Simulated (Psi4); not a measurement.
# AgCl (silver chloride) at PBE/def2-TZVPD (core potential, sweep point 7)

What is the vertical singlet–triplet gap of AgCl (silver chloride) at PBE/def2-TZVPD (core potential, sweep point 7)? 

The results are computed with Psi4 1.11.

4 further runs of the same task are left out: 4 set aside as unsound or not needed.

**1. The system as given**

The species is AgCl (2 atoms), meant as a singlet with charge 0. As SMILES, `[Cl][Ag]`. The coordinates come from a PBE0-D4/def2-TZVP relaxation.

Bond lengths: Cl1–Ag2 2.286 Å.

**2. The energy at PBE/def2-TZVPD (core potential, sweep point 7)**

Contents of job.py:

```python
import psi4

psi4.set_memory('1600 MB')
psi4.set_num_threads(1)
psi4.set_output_file('run.log', False)

molecule = psi4.geometry("""
0 1
Cl     0.987600    -0.377500     0.491000
Ag    -0.958100     0.317400    -0.487000
units angstrom
symmetry c1
""")

psi4.set_options({
    'basis': 'def2-TZVPD',
    'puream': True,
    'scf_type': 'pk',
    'dft_radial_points': 150,
    'dft_spherical_points': 974,
})

result, w = psi4.energy('pbe', return_wfn=True)
print('E =', round(result, 9))
```

Run with:

```console
$ python job.py
```

run.log:

```text
[...]
    !!!  WARNING: ECP capability is in beta. Please check occupations closely.  !!!
[...]
  Running in c1 symmetry.
[...]
  Nuclear repulsion =   74.774855593953035
[...]
  Multiplicity = 1
[...]
  Nalpha       = 18
  Nbeta        = 18
[...]
    Number of basis functions: 86
[...]
   @RKS iter   1:  -606.93412464120047   -2.41375e-01   6.10006e-03 ADIIS/DIIS
[...]
   @RKS iter  10:  -607.05875032069082   -1.68976e-08   7.58386e-08 DIIS
[...]
    Orbital Energies [Eh]
    ---------------------
    Doubly Occupied:
       1A   -100.615979     2A     -9.128549     3A     -6.949940
       4A     -6.942873     5A     -6.942873     6A     -3.606703
       7A     -2.241317     8A     -2.235053     9A     -2.235053
      10A     -0.688698    11A     -0.352661    12A     -0.324720
      13A     -0.324720    14A     -0.308565    15A     -0.308565
      16A     -0.255604    17A     -0.235210    18A     -0.235210
[...]
  @RKS Final Energy:  -607.05875032069082
   => Energetics <=
    Nuclear Repulsion Energy =             74.7748555939530348
    One-Electron Energy =               -1046.0796939312081122
    Two-Electron Energy =                 406.4601300027239859
    DFT Exchange-Correlation Energy =     -42.2140419861596925
    Empirical Dispersion Energy =           0.0000000000000000
    VV10 Nonlocal Energy =                  0.0000000000000000
    Total Energy =                       -607.0587503206908195
[...]
 Multipole Moments:
 ------------------------------------------------------------------------------------
     Multipole            Electronic (a.u.)      Nuclear  (a.u.)        Total (a.u.)
 ------------------------------------------------------------------------------------
 L = 1.  Multiply by 2.5417464519 to convert [e a0] to [Debye]
 Dipole X            :          0.0000014           -0.0000000            0.0000014
 Dipole Y            :         -0.0000011            0.0000000           -0.0000011
 Dipole Z            :        -37.1051528           35.1047150           -2.0004379
 Magnitude           :                                                    2.0004379
[...]
```

The script printed:

```text
E = -607.058750321
```

Run time: 7.2 s. Hardware: 1 thread of Intel Xeon 6975P-C (Granite Rapids), shared host; peak memory 0.89 GiB.

**3. The triplet**

Contents of calc.py:

```python
import psi4

psi4.set_memory('1600 MB')
psi4.set_num_threads(1)
psi4.core.set_output_file('agcl.out', False)

m = psi4.geometry("""
0 3
Cl     0.987600    -0.377500     0.491000
Ag    -0.958100     0.317400    -0.487000
units angstrom
symmetry c1
""")

psi4.set_options({
    'basis': 'def2-TZVPD',
    'reference': 'uks',
    'puream': True,
    'scf_type': 'pk',
    'dft_radial_points': 150,
    'dft_spherical_points': 974,
    'maxiter': 150,
})

e = psi4.energy("pbe")
print(f'total energy {e:.8f} hartree = {e * 27.211386:.5f} eV')
```

Run with:

```console
$ python calc.py
```

agcl.out:

```text
[...]
    !!!  WARNING: ECP capability is in beta. Please check occupations closely.  !!!
[...]
  Running in c1 symmetry.
[...]
  Nuclear repulsion =   74.774855593953035
[...]
  Multiplicity = 3
[...]
  Nalpha       = 19
  Nbeta        = 17
[...]
    Number of basis functions: 86
[...]
   @UKS iter   1:  -606.75290580709134   -6.01561e-02   7.98149e-03 ADIIS/DIIS
[...]
   @UKS iter  23:  -606.95621390529413   -1.12877e-08   3.46632e-08 DIIS
[...]
   @S^2 Observed:                2.002356344E+00
[...]
    Orbital Energies [Eh]
    ---------------------
    Alpha Occupied:
       1A   -100.691011     2A     -9.203294     3A     -7.029565
       4A     -7.017484     5A     -7.015338     6A     -3.654937
       7A     -2.299800     8A     -2.277428     9A     -2.272903
      10A     -0.767632    11A     -0.414168    12A     -0.371534
      13A     -0.364846    14A     -0.343575    15A     -0.343525
      16A     -0.320757    17A     -0.299960    18A     -0.294753
      19A     -0.168441
    Alpha Virtual:
      20A     -0.042907    21A     -0.040632    22A     -0.007354
      23A      0.040480    24A      0.049187    25A      0.051128
[...]
  @UKS Final Energy:  -606.95621390529413
   => Energetics <=
    Nuclear Repulsion Energy =             74.7748555939530348
    One-Electron Energy =               -1044.2113440650591656
    Two-Electron Energy =                 404.5938736429451410
    DFT Exchange-Correlation Energy =     -42.1135990771331024
    Empirical Dispersion Energy =           0.0000000000000000
    VV10 Nonlocal Energy =                  0.0000000000000000
    Total Energy =                       -606.9562139052941347
[...]
 Multipole Moments:
 ------------------------------------------------------------------------------------
     Multipole            Electronic (a.u.)      Nuclear  (a.u.)        Total (a.u.)
 ------------------------------------------------------------------------------------
 L = 1.  Multiply by 2.5417464519 to convert [e a0] to [Debye]
 Dipole X            :          0.0088689           -0.0000000            0.0088689
 Dipole Y            :         -0.0036913            0.0000000           -0.0036913
 Dipole Z            :        -35.1674290           35.1047150           -0.0627141
 Magnitude           :                                                    0.0634455
[...]
```

Standard output:

```text
total energy -606.95621391 hartree = -16516.11982 eV
```

Wall time 17 s (1 thread of Intel Xeon 6975P-C (Granite Rapids), shared host); peak memory 0.9 GiB.

**4. What came out**

At PBE/def2-TZVPD (core potential, sweep point 7):

```
                                        quantity          value
                           singlet: total energy  -607.05875 Eh
                          singlet: dipole moment         5.08 D
                            singlet: HOMO energy       -6.40 eV
                            singlet: LUMO energy       -4.13 eV
                          singlet: HOMO–LUMO gap        2.27 eV
                           triplet: total energy  -606.95621 Eh
                          triplet: dipole moment         0.16 D
     triplet: HOMO energy (highest over α and β)       -4.58 eV
                                   triplet: ⟨S²⟩          2.002
vertical energy of the triplet above the singlet       2.790 eV
```

What this shows: At this shape the triplet lies 2.79 eV (64 kcal/mol) above the singlet.
